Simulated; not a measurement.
**TaGa5: from a guess to a relaxed structure**

Aim: relax a trial structure of TaGa5 and see where it ends.

Program: an electronic-structure code. Level of theory: DFT PBE, scalar-relativistic, plane waves, PAW. These are calculated values, not measurements.

1 further run of the same task is left out (it didn't finish).

### 1 Starting point

Symmetry: P6/mmm, No. 191, hexagonal system. Conventional cell: a = 5.518 Å, b = 5.518 Å, c = 4.453 Å, α = 90.00°, β = 90.00°, γ = 120.00°. Ta (site symmetry 6/mmm) is surrounded by 18 Ga at 3.19 to 3.55 Å. Ga (site symmetry -6m2) has 9 Ga at 2.74 to 3.19 Å and 3 Ta at 3.19 Å in its first shell of neighbours. Around Ga (site symmetry mmm) lie 8 Ga at 2.74 to 2.76 Å.

Structure file:

```
CELL_PARAMETERS angstrom
5.51772 0.00000 0.00000
-2.75886 4.77849 0.00000
0.00000 0.00000 4.45317
ATOMIC_POSITIONS crystal
Ta 0.00000 0.00000 0.00000
Ga 0.33333 0.66667 0.00000
Ga 0.66667 0.33333 0.00000
Ga 0.50000 0.00000 0.50000
Ga 0.50000 0.50000 0.50000
Ga 0.00000 0.50000 0.50000
```

Recipe of the guess: species swapped into a database cell of SmNi5 (P6/mmm, No. 191), with Ta on the Sm sites and Ga on the Ni sites. Its size is a rough estimate.

### 2 A first look at the guess

input.yaml

```yaml
crystal:
  lattice:
    - [5.51772315, 0.0, 0.0]
    - [-2.75886158, 4.77848842, 0.0]
    - [0.0, 0.0, 4.45317432]
  atoms:
    - { symbol: Ta, position: [0.0, 0.0, 0.0] }
    - { symbol: Ga, position: [0.33333333, 0.66666667, 0.0] }
    - { symbol: Ga, position: [0.66666667, 0.33333333, 0.0] }
    - { symbol: Ga, position: [0.5, 0.0, 0.5] }
    - { symbol: Ga, position: [0.5, 0.5, 0.5] }
    - { symbol: Ga, position: [0.0, 0.5, 0.5] }
basis:
  ecutwfc: 420
kpoints:
  mp_grid: { grid: [6, 6, 4] }
hamiltonian:
  xc: pbe
scf:
  occupations: { method: gaussian, width: 0.1 }
  lower_state_search: "off"
output:
  forces: true
  stress: true
  eigenvalues: true
```

Launch:

```sh
> dft run input.yaml --threads 1 --pin off --max-ram 2560MiB --backend cpu --events-out ev --progress --plain --runs-dir out
```

The log of the run, shortened:

```text
Warning: RAYON_NUM_THREADS=1 ignored (pool sized by the plan → 1); use --threads N
[...]
Pseudopotentials: kind: paw
Pseudopotential: Ta, paw, valence charge 13, recommended cutoff 420 eV (normal), Ta.paw
Pseudopotential: Ga, paw, valence charge 13, recommended cutoff 420 eV (normal), Ga.paw
Functional definition: PBE
[...]
Crystal: 6 atoms, lattice volume = 117.414 Å³
Basis set: ecut = 420 eV, 2301 PW (Γ), exchange–correlation on 80×80×60 points (8 copies of the dense FFT grid, shifted against one another)
Bands: 47, of which v1, the nominal top of the filled ones, is band 39 counted from 1 (38 counted from 0)
Symmetry: 24 space group operations
Space group: P6/mmm (ITA 191), of the structure as read, at distance tolerance 4.9e-5 Å
k-points: 21 of 144
[...]
SCF iter   1: F=—  HF=-28844.210564 eV  |F-HF|=—  |Δ(HF+E_count)|=         —  Δρ=7.80e-3  dr2=1.42e-1  ethr=1.77e-3  ⟨swp⟩=6.0  Hψ=3931  notcnv=0
[...]
SCF iter   8: F=-28844.193825 eV  HF=-28844.193825 eV  |F-HF|=4.27e-8  |Δ(HF+E_count)|=   3.66e-7  Δρ=7.08e-6  dr2=7.30e-8  ethr=1.28e-10  ⟨swp⟩=9.0  Hψ=4113  notcnv=0
[...]
SCF converged after 8 iterations
Free energy (F): -28844.193825 eV
[...]
E sigma→0 (E₀):  -28844.181913 eV
Entropy (-TS):   -0.023825 eV (-3.971 meV/atom)
Fermi energy:    10.700603 eV
[...]
--- Forces (eV/Å), atoms counted from 1 ---
  atom   1  Ta    -0.00000000     0.00000000     0.00000000
  atom   2  Ga     0.00000000    -0.00000000     0.00000000
  atom   3  Ga    -0.00000000     0.00000000     0.00000000
  atom   4  Ga     0.00000000    -0.00000000     0.00000000
  atom   5  Ga    -0.00000000     0.00000000     0.00000000
  atom   6  Ga     0.00000000     0.00000000     0.00000000
[...]
--- Stress (GPa, compression-positive) ---
       -7.316804       0.000000       0.000000
        0.000000      -7.316804       0.000000
        0.000000       0.000000      -0.691700
  P = ⅓ Tr σ = -5.1084 GPa (-51.084 kbar)
--- Band table (eV; the first three rows and the last of 21) ---
[...]
```

Wall time 15 s (1 thread of Intel Xeon at 2.50GHz (Skylake/Cascade Lake), shared host); peak memory 0.44 GiB.

Read-out: pressure -5.1 GPa, largest force 0.00 eV/Å, gap on this mesh none (metal). A cheap, loose relaxation comes first.

### 3 Rough relaxation on the coarse mesh

Changes to input.yaml since step 2:

```diff
@@ -25 +25,6 @@
   eigenvalues: true
+relax:
+  adjacent_minimum: "off"
+  f_tol: 0.04
+  max_steps: 70
+  cell: { stress_tol: 0.4 }
```

Launch:

```sh
> dft run input.yaml --threads 1 --pin off --max-ram 2560MiB --backend cpu --events-out ev --progress --plain --runs-dir out
```

The log of the run:

```text
Warning: RAYON_NUM_THREADS=1 ignored (pool sized by the plan → 1); use --threads N
Engine: dft, x86_64-unknown-linux-gnu
[... 4 set-up lines as earlier in the session ...]
  parameter kappa = 0.804
  parameter beta = 0.06672455060314922
  exchange = pbe_x(kappa = kappa, mu = beta*pi^2/3)
  correlation = pbe_c(beta = beta)
Crystal: 6 atoms, lattice volume = 117.414 Å³
Basis set: ecut = 420 eV, 2301 PW (Γ), exchange–correlation on 80×80×60 points (8 copies of the dense FFT grid, shifted against one another)
Bands: 47, of which v1, the nominal top of the filled ones, is band 39 counted from 1 (38 counted from 0)
[... 2 set-up lines as earlier in the session ...]
k-points: 21 of 144
Non-local potential: Ta, projectors of the file, l = 0: 3, l = 1: 2, l = 2: 2, l = 3: 1
Non-local potential: Ga, projectors of the file, l = 0: 2, l = 1: 2, l = 2: 3, l = 3: 1
PAW form: soft (Blöchl's): semilocal exchange-correlation on the pseudo side does not see the compensation charge
PAW one-centre angular grid: Ta, 590 points (default); XC on 64 Gauss nodes
PAW one-centre angular grid: Ga, 590 points (default); XC on 64 Gauss nodes
Initial density: superposition of atomic densities (neutral atoms: chi_scale 0, normalization atom), corrected by the library's trained network
Initial wavefunctions: pseudopotential atomic-orbital guess
Functional: x = pbe(κ = 0.804, μ = 0.2195149727645171), c = pbe(β = 0.06672455060314922)
SCF iter   1: F=—  HF=-28844.210564 eV  |F-HF|=—  |Δ(HF+E_count)|=         —  Δρ=7.80e-3  dr2=1.42e-1  ethr=1.77e-3  ⟨swp⟩=6.0  Hψ=3931  notcnv=0
preconditioner: auto → Kerker (q_TF=auto, 2.549 Å⁻¹)  [metal: Δε(μ)=0.046 eV  Ē_g=13.849 eV  σ=0.100 eV  W_gap=0.25  n_scr=26 (ndim 8)  ℏωp=28.7 eV  f_vac=0.000  D(μ)=4.43/eV (n_scr^D=26)]
SCF iter   2: F=—  HF=-28844.198752 eV  |F-HF|=—  |Δ(HF+E_count)|=   1.18e-2  Δρ=4.51e-3  dr2=4.42e-2  ethr=1.82e-4  ⟨swp⟩=1.0  Hψ=1155  notcnv=0
SCF iter   3: F=—  HF=-28844.194246 eV  |F-HF|=—  |Δ(HF+E_count)|=   4.51e-3  Δρ=9.03e-4  dr2=7.72e-4  ethr=5.67e-5  ⟨swp⟩=2.0  Hψ=1019  notcnv=0
SCF iter   4: F=—  HF=-28844.193851 eV  |F-HF|=—  |Δ(HF+E_count)|=   3.95e-4  Δρ=4.30e-4  dr2=3.58e-4  ethr=9.90e-7  ⟨swp⟩=2.0  Hψ=1648  notcnv=0
SCF iter   5: F=—  HF=-28844.193837 eV  |F-HF|=—  |Δ(HF+E_count)|=   1.39e-5  Δρ=1.48e-4  dr2=4.25e-5  ethr=4.59e-7  ⟨swp⟩=2.6  Hψ=1450  notcnv=0
SCF iter   6: F=—  HF=-28844.193825 eV  |F-HF|=—  |Δ(HF+E_count)|=   1.14e-5  Δρ=3.65e-5  dr2=2.88e-6  ethr=5.45e-8  ⟨swp⟩=2.0  Hψ=1065  notcnv=0
SCF iter   7: F=—  HF=-28844.193826 eV  |F-HF|=—  |Δ(HF+E_count)|=   3.39e-7  Δρ=1.99e-5  dr2=4.58e-7  ethr=3.69e-9  ⟨swp⟩=2.0  Hψ=1680  notcnv=0
SCF iter   8: F=-28844.193825 eV  HF=-28844.193825 eV  |F-HF|=4.27e-8  |Δ(HF+E_count)|=   3.63e-7  Δρ=7.07e-6  dr2=7.25e-8  ethr=1.28e-10  ⟨swp⟩=9.0  Hψ=4113  notcnv=0
SCF 1 converged in 8 iterations: F = -28844.193825 eV  dr2 = 7.25e-8
relax step   1: F+E_penalty+E_count = -28844.19382535 eV  Δ(F+E_penalty+E_count) = +0.000e0 eV  max|allowed force component| = 4.163e-17 eV/Å  Δτ_max = 0.0000 Å  P = -5.108 GPa  Ω = 117.414 Å³  (8 SCF iters, dr2 threshold 1.00e-7 eV, accepted)
Crystal: 6 atoms, lattice volume = 107.626 Å³
Basis set: ecut = 420 eV, 2121 PW (Γ), exchange–correlation on 80×80×60 points (8 copies of the dense FFT grid, shifted against one another)
Initial density: handed on by an earlier stage of this run
Initial wavefunctions: those handed on with the density
iter 1 solved again at ethr=2.50e-4 eV; its pass at ethr=3.10e-3 eV (dr2=1.95e-1 eV) is discarded
SCF iter   1: F=—  HF=-28844.516377 eV  |F-HF|=—  |Δ(HF+E_count)|=         —  Δρ=8.84e-3  dr2=1.96e-1  ethr=2.50e-4  ⟨swp⟩=1.1  Hψ=5809  notcnv=0
preconditioner: auto → Kerker (q_TF=auto, 2.586 Å⁻¹)  [metal: Δε(μ)=0.084 eV  Ē_g=14.024 eV  σ=0.100 eV  W_gap=0.41  n_scr=26 (ndim 8)  ℏωp=29.9 eV  f_vac=0.000  D(μ)=4.62/eV (n_scr^D=46)]
SCF iter   2: F=—  HF=-28844.492035 eV  |F-HF|=—  |Δ(HF+E_count)|=   2.43e-2  Δρ=5.19e-3  dr2=6.79e-2  ethr=2.50e-4  ⟨swp⟩=1.0  Hψ=988  notcnv=0
SCF iter   3: F=—  HF=-28844.481033 eV  |F-HF|=—  |Δ(HF+E_count)|=   1.10e-2  Δρ=1.61e-3  dr2=3.73e-3  ethr=8.70e-5  ⟨swp⟩=2.3  Hψ=1672  notcnv=0
SCF iter   4: F=—  HF=-28844.478501 eV  |F-HF|=—  |Δ(HF+E_count)|=   2.53e-3  Δρ=7.47e-4  dr2=8.79e-4  ethr=4.78e-6  ⟨swp⟩=2.0  Hψ=1710  notcnv=0
SCF iter   5: F=—  HF=-28844.478435 eV  |F-HF|=—  |Δ(HF+E_count)|=   6.67e-5  Δρ=1.69e-4  dr2=7.41e-5  ethr=1.13e-6  ⟨swp⟩=3.0  Hψ=1823  notcnv=0
SCF iter   6: F=—  HF=-28844.478419 eV  |F-HF|=—  |Δ(HF+E_count)|=   1.59e-5  Δρ=7.76e-5  dr2=9.18e-6  ethr=9.50e-8  ⟨swp⟩=2.0  Hψ=1160  notcnv=0
SCF iter   7: F=—  HF=-28844.478421 eV  |F-HF|=—  |Δ(HF+E_count)|=   2.24e-6  Δρ=4.51e-5  dr2=1.67e-6  ethr=1.18e-8  ⟨swp⟩=2.0  Hψ=1716  notcnv=0
SCF iter   8: F=-28844.478419 eV  HF=-28844.478419 eV  |F-HF|=3.52e-7  |Δ(HF+E_count)|=   1.68e-6  Δρ=1.86e-5  dr2=2.98e-7  ethr=7.69e-10  ⟨swp⟩=7.8  Hψ=5062  notcnv=0
SCF 2 converged in 8 iterations: F = -28844.478419 eV  dr2 = 2.98e-7
relax step   2: F+E_penalty+E_count = -28844.47841882 eV  Δ(F+E_penalty+E_count) = -2.846e-1 eV  max|allowed force component| = 8.635e-17 eV/Å  Δτ_max = 0.0000 Å  P = +0.229 GPa  Ω = 107.626 Å³  energy of the carried Pulay correction = +3.212e-3 eV  (8 SCF iters, dr2 threshold 6.00e-7 eV, accepted)
Crystal: 6 atoms, lattice volume = 107.944 Å³
iter 1 solved again at ethr=7.91e-7 eV; its pass at ethr=3.10e-3 eV (dr2=6.17e-4 eV) is discarded
SCF iter   1: F=—  HF=-28844.480832 eV  |F-HF|=—  |Δ(HF+E_count)|=         —  Δρ=7.21e-4  dr2=6.77e-4  ethr=7.91e-7  ⟨swp⟩=2.7  Hψ=5351  notcnv=0
preconditioner: auto → Kerker (q_TF=auto, 2.584 Å⁻¹)  [metal: Δε(μ)=0.055 eV  Ē_g=14.140 eV  σ=0.100 eV  W_gap=0.30  n_scr=26 (ndim 8)  ℏωp=29.9 eV  f_vac=0.000  D(μ)=4.80/eV (n_scr^D=46)]
SCF iter   2: F=—  HF=-28844.480737 eV  |F-HF|=—  |Δ(HF+E_count)|=   9.44e-5  Δρ=4.29e-4  dr2=2.76e-4  ethr=7.91e-7  ⟨swp⟩=1.0  Hψ=988  notcnv=0
SCF iter   3: F=—  HF=-28844.480689 eV  |F-HF|=—  |Δ(HF+E_count)|=   4.84e-5  Δρ=8.42e-5  dr2=1.01e-5  ethr=3.54e-7  ⟨swp⟩=2.0  Hψ=1176  notcnv=0
SCF iter   4: F=—  HF=-28844.480690 eV  |F-HF|=—  |Δ(HF+E_count)|=   1.12e-6  Δρ=5.98e-5  dr2=3.42e-6  ethr=1.29e-8  ⟨swp⟩=2.0  Hψ=1733  notcnv=0
iter 5 did not close the SCF: its close was put off for the readings that it lacked (scf_convergence_deferred on its scf_iter line)
SCF iter   5: F=-28844.480687 eV  HF=-28844.480688 eV  |F-HF|=1.63e-7  |Δ(HF+E_count)|=   2.46e-6  Δρ=1.67e-5  dr2=5.03e-7  ethr=4.38e-9  ⟨swp⟩=2.0  Hψ=1698  notcnv=0
SCF iter   6: F=-28844.480688 eV  HF=-28844.480688 eV  |F-HF|=1.13e-8  |Δ(HF+E_count)|=   3.34e-9  Δρ=5.67e-6  dr2=4.26e-8  ethr=6.44e-10  ⟨swp⟩=3.1  Hψ=4361  notcnv=0
SCF 3 converged in 6 iterations: F = -28844.480688 eV  dr2 = 4.26e-8
relax step   3: F+E_penalty+E_count = -28844.48068764 eV  Δ(F+E_penalty+E_count) = -2.269e-3 eV  max|allowed force component| = 8.327e-17 eV/Å  Δτ_max = 0.0000 Å  P = +0.052 GPa  Ω = 107.944 Å³  energy of the carried Pulay correction = +3.095e-3 eV  (6 SCF iters, dr2 threshold 6.00e-7 eV, accepted)
Basis set: ecut = 420 eV, 2121 PW (Γ), exchange–correlation on 72×72×64 points (8 copies of the dense FFT grid, shifted against one another)
Initial wavefunctions: pseudopotential atomic-orbital guess (no wavefunctions were taken with the density)
iter 1 solved again at ethr=1.82e-8 eV; its pass at ethr=3.10e-3 eV (dr2=1.42e-5 eV) is discarded
SCF iter   1: F=—  HF=-28844.477472 eV  |F-HF|=—  |Δ(HF+E_count)|=         —  Δρ=2.84e-4  dr2=6.98e-6  ethr=1.82e-8  ⟨swp⟩=3.2  Hψ=6674  notcnv=0
preconditioner: auto → Kerker (q_TF=auto, 2.584 Å⁻¹)  [metal: Δε(μ)=0.060 eV  Ē_g=14.140 eV  σ=0.100 eV  W_gap=0.33  n_scr=26 (ndim 8)  ℏωp=29.9 eV  f_vac=0.000  D(μ)=4.84/eV (n_scr^D=46)]
SCF iter   2: F=—  HF=-28844.477691 eV  |F-HF|=—  |Δ(HF+E_count)|=   2.19e-4  Δρ=1.84e-4  dr2=8.91e-6  ethr=8.94e-9  ⟨swp⟩=2.0  Hψ=1576  notcnv=0
SCF iter   3: F=—  HF=-28844.477746 eV  |F-HF|=—  |Δ(HF+E_count)|=   5.48e-5  Δρ=5.40e-5  dr2=6.98e-7  ethr=8.94e-9  ⟨swp⟩=2.0  Hψ=1657  notcnv=0
SCF iter   4: F=—  HF=-28844.477750 eV  |F-HF|=—  |Δ(HF+E_count)|=   4.70e-6  Δρ=8.94e-6  dr2=2.83e-8  ethr=8.95e-10  ⟨swp⟩=2.0  Hψ=1694  notcnv=0
iter 5 did not close the SCF: its close was put off for the readings that it lacked (scf_convergence_deferred on its scf_iter line)
SCF iter   5: F=-28844.477751 eV  HF=-28844.477751 eV  |F-HF|=2.72e-9  |Δ(HF+E_count)|=   2.29e-7  Δρ=1.53e-6  dr2=1.01e-9  ethr=3.63e-11  ⟨swp⟩=2.0  Hψ=1723  notcnv=0
SCF iter   6: F=-28844.477751 eV  HF=-28844.477751 eV  |F-HF|=1.82e-11  |Δ(HF+E_count)|=   3.14e-9  Δρ=1.90e-7  dr2=3.97e-11  ethr=1.30e-12  ⟨swp⟩=2.0  Hψ=3417  notcnv=0
SCF 4 converged in 6 iterations: F = -28844.477751 eV  dr2 = 3.97e-11
relax step   4: F+E_penalty+E_count = -28844.47775061 eV  Δ(F+E_penalty+E_count) = +2.937e-3 eV  max|allowed force component| = 9.252e-17 eV/Å  Δτ_max = 0.0000 Å  P = +0.048 GPa  Ω = 107.944 Å³  stress off target by 8.84e-2 GPa  SCF on the basis re-selected at this cell (its energy is not comparable with the rows above)  (6 SCF iters)
basis re-selected at this cell: Δ(F+E_penalty+E_count) = +2.937e-3 eV, ΔP = -0.004 GPa vs the last step (what re-selecting the basis moved, of the pressure what is left beyond the Pulay correction that the steps carried, after the strain that the cell walked since its last selection, with what the two solves' SCF thresholds leave and, on support functions, any second-order correction that the steps lacked; it is no measure of the basis error at this ecutwfc). The dense FFT grid was sized anew with the basis: this SCF ran on 36×36×32 points, the steps before it on 40×40×30, so part of this shift can come from that change (see relax.cell in the input reference). This SCF's stress stands 8.84e-2 GPa from its target on what of the cell is left free (relax.cell.stress_tol is 4.00e-1 GPa) and its largest allowed force component is 9.25e-17 eV/Å (relax.f_tol is 4.00e-2 eV/Å): within both
SCF converged after 6 iterations
Free energy (F): -28844.477751 eV
Harris-Foulkes:  -28844.477751 eV  (|F-HF|=1.82e-11)
Internal energy: -28844.453553 eV  (E = F + TS)
E sigma→0 (E₀):  -28844.465652 eV
Entropy (-TS):   -0.024198 eV (-4.033 meV/atom)
Fermi energy:    12.011372 eV
--- Per-component energies (eV) ---
  E_band       = -249.256642
  E_kinetic    = 940.474523
  E_local      = -9719.486646  (includes V_loc(G=0)·N_el)
  E_nonlocal   = 2129.541143
  E_hartree    = 4522.497431
  E_xc         = -564.517604
  E_vxc        = -494.344648  (∫ρ·V_xc dr)
  E_paw        = -18329.669577  (= ΣΔE_a)
  E_vpaw       = -2150.435820  (= ΣTr[D̂ρ^β])
  E_aug_tail   = -0.000403  (compensation charges beyond the density's cutoff)
  E_ewald      = -7823.292421
  E_smearing   = -0.024198  (= −TS)
  E_closure    = -0.000000  (closes the sum)
  Σ components = -28844.477751   (vs F -28844.477751, Δ=0.00e0)
--- Forces (eV/Å), atoms counted from 1 ---
  atom   1  Ta     0.00000000     0.00000000     0.00000000
  atom   2  Ga    -0.00000000     0.00000000     0.00000000
  atom   3  Ga     0.00000000    -0.00000000     0.00000000
  atom   4  Ga     0.00000000     0.00000000     0.00000000
  atom   5  Ga     0.00000000    -0.00000000     0.00000000
  atom   6  Ga    -0.00000000     0.00000000     0.00000000
  max |Σ_I F_I| component: 9.25e-18 eV/Å
--- Stress (GPa, compression-positive) ---
        0.027039       0.000000       0.000000
        0.000000       0.027039       0.000000
        0.000000       0.000000       0.088438
  P = ⅓ Tr σ = 0.0475 GPa (0.475 kbar)
--- Band table (eV; the first three rows and the last of 21) ---
  k-point 0: bands = ["-56.8364", "-23.4099", "-23.1695", "-23.1695", "-3.6921", "-3.4582", "-3.4582", "-3.4314", "-3.3012", "-3.3012", "-3.2776", "-3.0935", "-3.0935", "-3.0551", "-3.0551", "-3.0214", "-2.9760", "-2.9760", "-2.8527", "-2.8527", "-2.8526", "-2.8312", "-2.7932", "-2.7217", "-2.7217", "-2.7133", "-2.7133", "-2.6609", "-2.6609", "0.2933", "5.9871", "7.1315", "7.1315", "7.7181", "7.8944", "9.7410", "9.7410", "11.2847", "12.1176", "12.1176", "12.7116", "12.7116", "13.2539", "14.2533", "14.8644", "14.9467", "14.9467"]
  k-point 1: bands = ["-56.8364", "-23.4117", "-23.1694", "-23.1694", "-3.6672", "-3.5094", "-3.4560", "-3.4560", "-3.2641", "-3.2641", "-3.2562", "-3.1577", "-3.1577", "-3.0578", "-3.0578", "-3.0219", "-2.9800", "-2.9800", "-2.8708", "-2.7932", "-2.7891", "-2.7891", "-2.7411", "-2.7165", "-2.7165", "-2.7127", "-2.7127", "-2.6995", "-2.6995", "0.7376", "4.6003", "6.4076", "7.5631", "7.5631", "9.6449", "9.6449", "10.5216", "10.9916", "11.0033", "11.0033", "12.4999", "12.4999", "12.6270", "15.0396", "15.1718", "15.1718", "15.8243"]
  k-point 2: bands = ["-56.8364", "-23.4136", "-23.1692", "-23.1692", "-3.6421", "-3.5721", "-3.4547", "-3.4547", "-3.2335", "-3.2252", "-3.2252", "-3.2025", "-3.2025", "-3.0475", "-3.0475", "-3.0224", "-2.9807", "-2.9807", "-2.8915", "-2.7932", "-2.7861", "-2.7861", "-2.7661", "-2.7661", "-2.6866", "-2.6866", "-2.6849", "-2.6849", "-2.6665", "1.7969", "2.5793", "7.2079", "8.5938", "8.5938", "8.7889", "9.2156", "9.2156", "9.5558", "9.5558", "12.4988", "13.0834", "13.0834", "14.2662", "14.5888", "14.8988", "14.8988", "15.2234"]
  k-point 20: bands = ["-56.8364", "-23.4134", "-23.1700", "-23.1700", "-3.3791", "-3.3743", "-3.3743", "-3.3482", "-3.3482", "-3.2156", "-3.1954", "-3.1954", "-3.1916", "-3.1093", "-3.1093", "-3.0993", "-3.0993", "-3.0907", "-2.9980", "-2.8152", "-2.7745", "-2.7745", "-2.7587", "-2.7487", "-2.7470", "-2.7470", "-2.7064", "-2.7064", "-2.6385", "3.4314", "3.4314", "4.6605", "4.6605", "6.7948", "7.3594", "11.2457", "11.2457", "11.5094", "11.5094", "12.7008", "13.6004", "14.2914", "14.2914", "14.6018", "15.5301", "15.5301", "18.2943"]
--- Relaxed structure (3 steps of the walk, 3 accepted, 1 SCFs on fresh bases) ---
  F+E_penalty+E_count = -28844.47775061 eV   max|allowed force component| = 9.252e-17 eV/Å   (the final SCF, on the basis selected at the relaxed cell)
  cell:  # Å, volume = 107.9441 Å³
    - [5.237525704348625, 2.7401581995313133e-9, 0.0]
    - [-2.6187628545473594, 4.535830311569815, 0.0]
    - [0.0, 0.0, 4.543767248663791]
  atoms:
    - { symbol: Ta, position: [8.996130881229147e-35, 5.387883408811053e-35, 0.0] }
    - { symbol: Ga, position: [0.3333333333333333, 0.6666666666666667, 0.0] }
    - { symbol: Ga, position: [0.6666666666666666, 0.33333333333333337, 0.0] }
    - { symbol: Ga, position: [0.5, 5.169878828456423e-26, 0.5] }
    - { symbol: Ga, position: [0.5, 0.5000000000000001, 0.5] }
    - { symbol: Ga, position: [5.551115123125783e-17, 0.5000000000000001, 0.5] }
```

Wall time 69 s (1 thread of Intel Xeon at 2.50GHz (Skylake/Cascade Lake), shared host); peak memory 0.46 GiB.

Relaxation path:

| step | energy from step 1 (eV/cell) | largest force component (eV/Å) | pressure (GPa) | volume (Å³) |
| --- | --- | --- | --- | --- |
| 1 | 0.0000 | 0.0000 | -5.11 | 117.41 |
| 2 | -0.2846 | 0.0000 | 0.23 | 107.63 |
| 3 | -0.2869 | 0.0000 | 0.05 | 107.94 |
| 4 | -0.2839 | 0.0000 | 0.05 | 107.94 |

Step 1 is the start. Step 4 repeats the geometry before it on a plane-wave basis chosen anew for that cell, so its energy need not be comparable with the rows above.

|  | before | after | change |
| --- | --- | --- | --- |
| a (Å) | 5.518 | 5.238 | -5.1 % |
| b (Å) | 5.518 | 5.238 | -5.1 % |
| c (Å) | 4.453 | 4.544 | +2.0 % |
| volume (Å³/atom) | 19.57 | 17.99 | -8.1 % |
| shortest distance (Å) | 2.738 | 2.619 | -4.3 % |
| space group (0.01 Å) | P6/mmm | P6/mmm | same |

Forces and stress were held to the start's 24 operations: a distortion of lower symmetry was not tested.

(Continued in part 2 of 2.)
